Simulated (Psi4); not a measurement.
# CHClGeNO (SMILES O=C=[N][GeH][Cl]): UCCSD/def2-SVP, part 2 of 2

Psi4 1.11.

### Step 3. The distorted shape, same level

job.inp reads:

```
memory 1.6 GB

molecule mol {
  0 2
  O     -1.93888357    -2.96979720    -4.69777033
  C     -2.44344045    -1.84144173    -2.88287736
  N     -3.07139644    -0.77242366    -0.97104144
  Ge    -2.27412098     2.10298361     0.77525447
  Cl     3.67910779     1.84475064     2.14068175
  H     -3.79421668     1.94538045     3.27271652
  units au
  symmetry c1
  no_reorient
  no_com
}

set basis def2-SVP
set reference uhf
set puream true
set e_convergence 1e-09
set d_convergence 1e-08
set scf_type pk
set num_frozen_docc 17
set maxiter 100

energy_value, wavefunction = energy("ccsd", return_wfn=True)
```

On the command line:

```console
$ psi4 -i job.inp -o job.out -n 1
```

job.out:

```text
Psi4 1.11 release

   => Loading Basis Set <=

    Name: DEF2-SVP
    Role: ORBITAL
    Keyword: BASIS

         ---------------------------------------------------------
                                   SCF
                              UHF Reference
                        1 Threads,   1525 MiB Core
         ---------------------------------------------------------

  ==> Geometry <==

    Molecular point group: c1
    Full point group: C1

    Geometry (in Bohr), charge = 0, multiplicity = 2:

       Center              X                  Y                   Z               Mass
    ------------   -----------------  -----------------  -----------------  -----------------
         O           -1.938883570000    -2.969797200000    -4.697770330000    15.994914619570
         C           -2.443440450000    -1.841441730000    -2.882877360000    12.000000000000
         N           -3.071396440000    -0.772423660000    -0.971041440000    14.003074004430
         GE          -2.274120980000     2.102983610000     0.775254470000    73.921177761000
         CL           3.679107790000     1.844750640000     2.140681750000    34.968852682000
         H           -3.794216680000     1.945380450000     3.272716520000     1.007825032230

  Running in c1 symmetry.

  Rotational constants: A =      0.06505  B =      0.03835  C =      0.02493 [cm^-1]
  Rotational constants: A =   1950.03068  B =   1149.64612  C =    747.24584 [MHz]
  Nuclear repulsion =  333.016784894208399

  Charge       = 0
  Multiplicity = 2
  Electrons    = 71
  Nalpha       = 36
  Nbeta        = 35

  ==> Algorithm <==

  SCF Algorithm Type is PK.
  DIIS enabled.
  MOM disabled.
  Fractional occupation disabled.
  Guess Type is SAD.
  Energy threshold   = 1.00e-09
  Density threshold  = 1.00e-08
  Integral threshold = 1.00e-12

  ==> Primary Basis <==

  Basis Set: DEF2-SVP
    Blend: DEF2-SVP
    Number of shells: 41
    Number of basis functions: 97
    Number of Cartesian functions: 104
    Spherical Harmonics?: true
    Max angular momentum: 2

  ==> Integral Setup <==

  Using in-core PK algorithm.
   Calculation information:
      Number of atoms:                   6
      Number of AO shells:              41
      Number of primitives:             89
      Number of atomic orbitals:       104
      Number of basis functions:        97

      Integral cutoff                 1.00e-12
      Number of threads:                 1

  Performing in-core PK
  Using 22595762 doubles for integral storage.
  We computed 256228 shell quartets total.
  Whereas there are 371091 unique shell quartets.

  ==> DiskJK: Disk-Based J/K Matrices <==

    J tasked:                  Yes
    K tasked:                  Yes
    wK tasked:                  No
    Memory [MiB]:             1144
    Schwarz Cutoff:          1E-12

  Minimum eigenvalue in the overlap matrix is 3.1013380074E-03.
  Reciprocal condition number of the overlap matrix is 7.4926832222E-04.
    Using symmetric orthogonalization.

  ==> Pre-Iterations <==

  SCF Guess: Superposition of Atomic Densities via on-the-fly atomic UHF (no occupation information).

   -------------------------
    Irrep   Nso     Nmo
   -------------------------
     A         97      97
   -------------------------
    Total      97      97
   -------------------------

  ==> Iterations <==

                        Total Energy        Delta E     RMS |[F,P]|

   @UHF iter SAD: -2696.86288356509567   -2.69686e+03   0.00000e+00
   @UHF iter   1: -2701.00736151385581   -4.14448e+00   2.12397e-02 ADIIS/DIIS
   @UHF iter   2: -2701.60693432898734   -5.99573e-01   1.60899e-02 ADIIS/DIIS
   @UHF iter   3: -2702.03476949034075   -4.27835e-01   1.10415e-03 ADIIS/DIIS
   @UHF iter   4: -2702.04272245717220   -7.95297e-03   4.95476e-04 ADIIS/DIIS
   @UHF iter   5: -2702.04597443805415   -3.25198e-03   3.09987e-04 ADIIS/DIIS
   @UHF iter   6: -2702.04955167199705   -3.57723e-03   2.71717e-04 ADIIS/DIIS
   @UHF iter   7: -2702.05200579605298   -2.45412e-03   2.47901e-04 ADIIS/DIIS
   @UHF iter   8: -2702.05863154384861   -6.62575e-03   1.42754e-04 ADIIS/DIIS
   @UHF iter   9: -2702.06007045417391   -1.43891e-03   7.98879e-05 DIIS
   @UHF iter  10: -2702.06044818892678   -3.77735e-04   3.77580e-05 DIIS
   @UHF iter  11: -2702.06051291686890   -6.47279e-05   2.08324e-05 DIIS
   @UHF iter  12: -2702.06051215088428    7.65985e-07   2.69586e-05 DIIS
   @UHF iter  13: -2702.06053504150805   -2.28906e-05   8.26589e-06 DIIS
   @UHF iter  14: -2702.06053806245700   -3.02095e-06   5.69871e-06 DIIS
   @UHF iter  15: -2702.06053949224679   -1.42979e-06   5.78658e-06 DIIS
   @UHF iter  16: -2702.06054131167093   -1.81942e-06   4.87138e-06 DIIS
   @UHF iter  17: -2702.06054354297930   -2.23131e-06   4.24140e-06 DIIS
   @UHF iter  18: -2702.06054726319053   -3.72021e-06   3.17153e-06 DIIS
   @UHF iter  19: -2702.06055015252605   -2.88934e-06   1.81185e-06 DIIS
   @UHF iter  20: -2702.06055094228122   -7.89755e-07   1.01818e-06 DIIS
   @UHF iter  21: -2702.06055109648196   -1.54201e-07   5.06735e-07 DIIS
   @UHF iter  22: -2702.06055111350815   -1.70262e-08   2.83790e-07 DIIS
   @UHF iter  23: -2702.06055111661044   -3.10229e-09   1.39546e-07 DIIS
   @UHF iter  24: -2702.06055111721616   -6.05723e-10   8.00786e-08 DIIS
   @UHF iter  25: -2702.06055111741261   -1.96451e-10   5.21230e-08 DIIS
   @UHF iter  26: -2702.06055111755450   -1.41881e-10   3.46872e-08 DIIS
   @UHF iter  27: -2702.06055111762589   -7.13953e-11   2.56898e-08 DIIS
   @UHF iter  28: -2702.06055111767091   -4.50200e-11   2.15200e-08 DIIS
   @UHF iter  29: -2702.06055111770820   -3.72893e-11   1.88844e-08 DIIS
   @UHF iter  30: -2702.06055111773776   -2.95586e-11   1.67580e-08 DIIS
   @UHF iter  31: -2702.06055111778869   -5.09317e-11   1.33307e-08 DIIS
   @UHF iter  32: -2702.06055111783417   -4.54747e-11   8.53235e-09 DIIS
  Energy and wave function converged.
[... 3 lines left out ...]
   @Spin Contamination Metric:   2.707969425E-01
   @S^2 Expected:                7.500000000E-01
   @S^2 Observed:                1.020796942E+00
   @S   Expected:                5.000000000E-01
   @S   Observed:                5.000000000E-01
[... 37 lines left out ...]
    Final Occupation by Irrep:
[... 6 lines left out ...]
  @UHF Final Energy: -2702.06055111783417
[... 3 lines left out ...]
    Nuclear Repulsion Energy =            333.0167848942083992
    One-Electron Energy =               -4421.0944273150089430
    Two-Electron Energy =                1386.0170913029664916
    Total Energy =                      -2702.0605511178341658
[... 23 lines left out ...]
 Dipole X            :         65.1385247          -65.6927419           -0.5542173
 Dipole Y            :        -59.7186012           60.3876232            0.6690221
 Dipole Z            :         -2.3373984            2.7957324            0.4583340
[... 20 lines left out ...]
 OEINTS: Overlap, kinetic, potential, dipole, and quadrupole integrals
[... 85 lines left out ...]
	Frozen core energy     =  -2789.94891268411766

	Size of irrep 0 of <AB|CD> integrals:      3.349 (MW) /     26.791 (MB)
	Total:                                     3.349 (MW) /     26.791 (MB)

	Size of irrep 0 of <ab|cd> integrals:      3.576 (MW) /     28.607 (MB)
	Total:                                     3.576 (MW) /     28.607 (MB)

	Size of irrep 0 of <Ab|Cd> integrals:     14.304 (MW) /    114.428 (MB)
	Total:                                    14.304 (MW) /    114.428 (MB)

	Size of irrep 0 of <IA|BC> integrals:      4.313 (MW) /     34.501 (MB)
	Total:                                     4.313 (MW) /     34.501 (MB)

	Size of irrep 0 of <ia|bc> integrals:      4.290 (MW) /     34.319 (MB)
	Total:                                     4.290 (MW) /     34.319 (MB)

	Size of irrep 0 of <Ia|Bc> integrals:      4.455 (MW) /     35.642 (MB)
	Total:                                     4.455 (MW) /     35.642 (MB)

	Size of irrep 0 of <iA|bC> integrals:      4.153 (MW) /     33.221 (MB)
	Total:                                     4.153 (MW) /     33.221 (MB)

	Size of irrep 0 of tIjAb amplitudes:       1.293 (MW) /     10.348 (MB)
	Total:                                     1.293 (MW) /     10.348 (MB)

	Nuclear Rep. energy          =    333.01678489420840
	SCF energy                   =  -2702.06055111783417
	One-electron energy          =   -453.90250236161216
	Two-electron (AA) energy     =     49.29611163504190
	Two-electron (BB) energy     =     45.77458998003707
	Two-electron (AB) energy     =    113.70337741859210
	Two-electron energy          =    208.77407903367106
	Reference energy             =  -2702.06055111785054

	total time  =         11 seconds =       0.18 minutes
            **************************
            *                        *
            *        CCENERGY        *
            *                        *
            **************************

    Nuclear Rep. energy (wfn)     =  333.016784894208399
    SCF energy          (wfn)     = -2702.060551117834166
    Reference energy    (file100) = -2702.060551117850537

    Input parameters:
    -----------------
    Wave function   =     CCSD
    Reference wfn   =     UHF
    Brueckner       =     No
    Memory (Mbytes) =     1600.0
    Maxiter         =    100
    R_Convergence   =     1.0e-07
    E_Convergence   =     1.0e-09
    Restart         =     Yes
    DIIS            =     Yes
    AO Basis        =     NONE
    ABCD            =     NEW
    Cache Level     =     2
    Cache Type      =     LRU
    Print Level     =     1
    Num. of threads =     1
    # Amps to Print =     10
    Print MP2 Amps? =     No
    Analyze T2 Amps =     No
    Print Pair Ener =     No
    Local CC        =     No
    SCS-MP2         =     False
    SCSN-MP2        =     False
    SCS-CCSD        =     False

MP2 correlation energy -0.7735619779942354
                Solving CC Amplitude Equations
                ------------------------------
  Iter             Energy              RMS        T1Diag      D1Diag    New D1Diag    D2Diag
  ----     ---------------------    ---------   ----------  ----------  ----------   --------
     0        -0.773561977994235    0.000e+00    0.000000    0.000000    0.000000    0.000000
     1        -0.759726181729985    1.456e-01    0.019260    0.000000    0.000000    0.000000
     2        -0.786604063145500    5.384e-02    0.019972    0.000000    0.000000    0.000000
[... 32 lines of this table left out ...]
    35        -0.796281816223240    4.744e-08    0.039169    0.000000    0.000000    0.000000

    Iterations converged.

    Largest TIA Amplitudes:
             18   0         0.0865565630
             13   0        -0.0640192245
             12   0        -0.0334261111
             11   4        -0.0321081063
             17   0         0.0252479235
             10   2        -0.0250526929
             10   4         0.0230432155
             15   0        -0.0208287623
             11   2        -0.0203443837
             10   3        -0.0183525954

    Largest Tia Amplitudes:
             17   1         0.1310753087
             17   0        -0.0683543499
             14   0        -0.0431668568
             14   1        -0.0296663883
             10   5        -0.0292160486
             11   5         0.0264544712
             11   3        -0.0237085908
             10   3        -0.0229660345
             12   1        -0.0207691499
             17   3        -0.0192362063

    Largest TIJAB Amplitudes:
     16  15  25  24        -0.0271116222
     15  13  21  20         0.0214867690
     17  14   4   2        -0.0214856909
     16  15  24  23        -0.0193918577
     16  13  22  20        -0.0172835706
     16  13  22  21         0.0159709592
     17  14   5   4        -0.0154639096
     15  13  24  22         0.0148362818
     17  14   4   3        -0.0147045991
     16  13  25  22         0.0123365257

    Largest Tijab Amplitudes:
     16  15  23  22         0.0297311803
     17  16   1   0         0.0230294711
     14  13   5   3        -0.0214232699
     17  15   1   0         0.0144024911
     16  15  26  25        -0.0139084958
     17  14   1   0        -0.0135566212
     14  13   5   4        -0.0133416907
     14  13   6   5        -0.0129745579
     17  16   2   0        -0.0129106215
     17  15   2   0         0.0124975449

    Largest TIjAb Amplitudes:
     13  17   0   0         0.0859430775
     17  14   4   5        -0.0483743035
     18  17   0   0         0.0453299129
     13  17   0   1        -0.0449787109
     16  15  24  22        -0.0342439827
     18  17   1   2        -0.0327961395
     15  16  24  22        -0.0311355513
     16   7  22   0         0.0309483341
     14  13   2   3        -0.0293368717
     11  10   4   5        -0.0286609017

    SCF energy       (wfn)                    = -2702.060551117834166
    Reference energy (file100)                = -2702.060551117850537

    Opposite-spin MP2 correlation energy      =   -0.553778589460389
    Same-spin MP2 correlation energy          =   -0.219783388533847
    Singles MP2 correlation energy            =   -0.000000000000000
    MP2 correlation energy                    =   -0.773561977994235
      * MP2 total energy                      = -2702.834113095844714

    Opposite-spin CCSD correlation energy     =   -0.600238241592480
    Same-spin CCSD correlation energy         =   -0.196043574630761
    Singles CCSD correlation energy           =    0.000000000000000
    CCSD correlation energy                   =   -0.796281816223240
      * CCSD total energy                     = -2702.856832934073736

    Psi4 run time: 0:03:26.00
```

Run time: 3.5 min. Hardware: 1 thread of Intel Xeon Platinum 8259CL at 2.50GHz (Skylake/Cascade Lake), shared host; peak memory 0.67 GiB.

### Step 4. Summary of results

The summary covers parts 1 to 2.

At UCCSD/def2-SVP, 17 core orbitals frozen:

| quantity | value |
| --- | --- |
| first shape: total energy | -2702.94055 Eh |
| first shape: HOMO energy (Hartree–Fock orbitals) (highest over α and β) | -9.92 eV |
| first shape: LUMO energy (Hartree–Fock orbitals) (lowest over α and β) | -0.03 eV |
| first shape: correlation energy (17 core orbitals frozen) | -803.2 mEh |
| first shape: ⟨S²⟩ of the reference determinant | 0.756 |
| first shape: T1 diagnostic | 0.022 |
| distorted shape: total energy | -2702.85683 Eh |
| distorted shape: HOMO energy (Hartree–Fock orbitals) (highest over α and β) | -9.61 eV |
| distorted shape: LUMO energy (Hartree–Fock orbitals) (lowest over α and β) | -1.20 eV |
| distorted shape: correlation energy (17 core orbitals frozen) | -796.3 mEh |
| distorted shape: ⟨S²⟩ of the reference determinant | 1.021 |
| distorted shape: T1 diagnostic | 0.039 |
| energy change with the Ge4–Cl5 bond stretched from 2.157 to 3.235 Å | 2.278 eV |

With the Ge4–Cl5 bond stretched from 2.157 to 3.235 Å the energy rises by 2.28 eV (220 kJ/mol). The first shape isn't relaxed at this level, so the change isn't measured from a minimum. ⟨S²⟩ (distorted shape) is 1.02 where a pure doublet has 0.75: the reference is spin-contaminated.
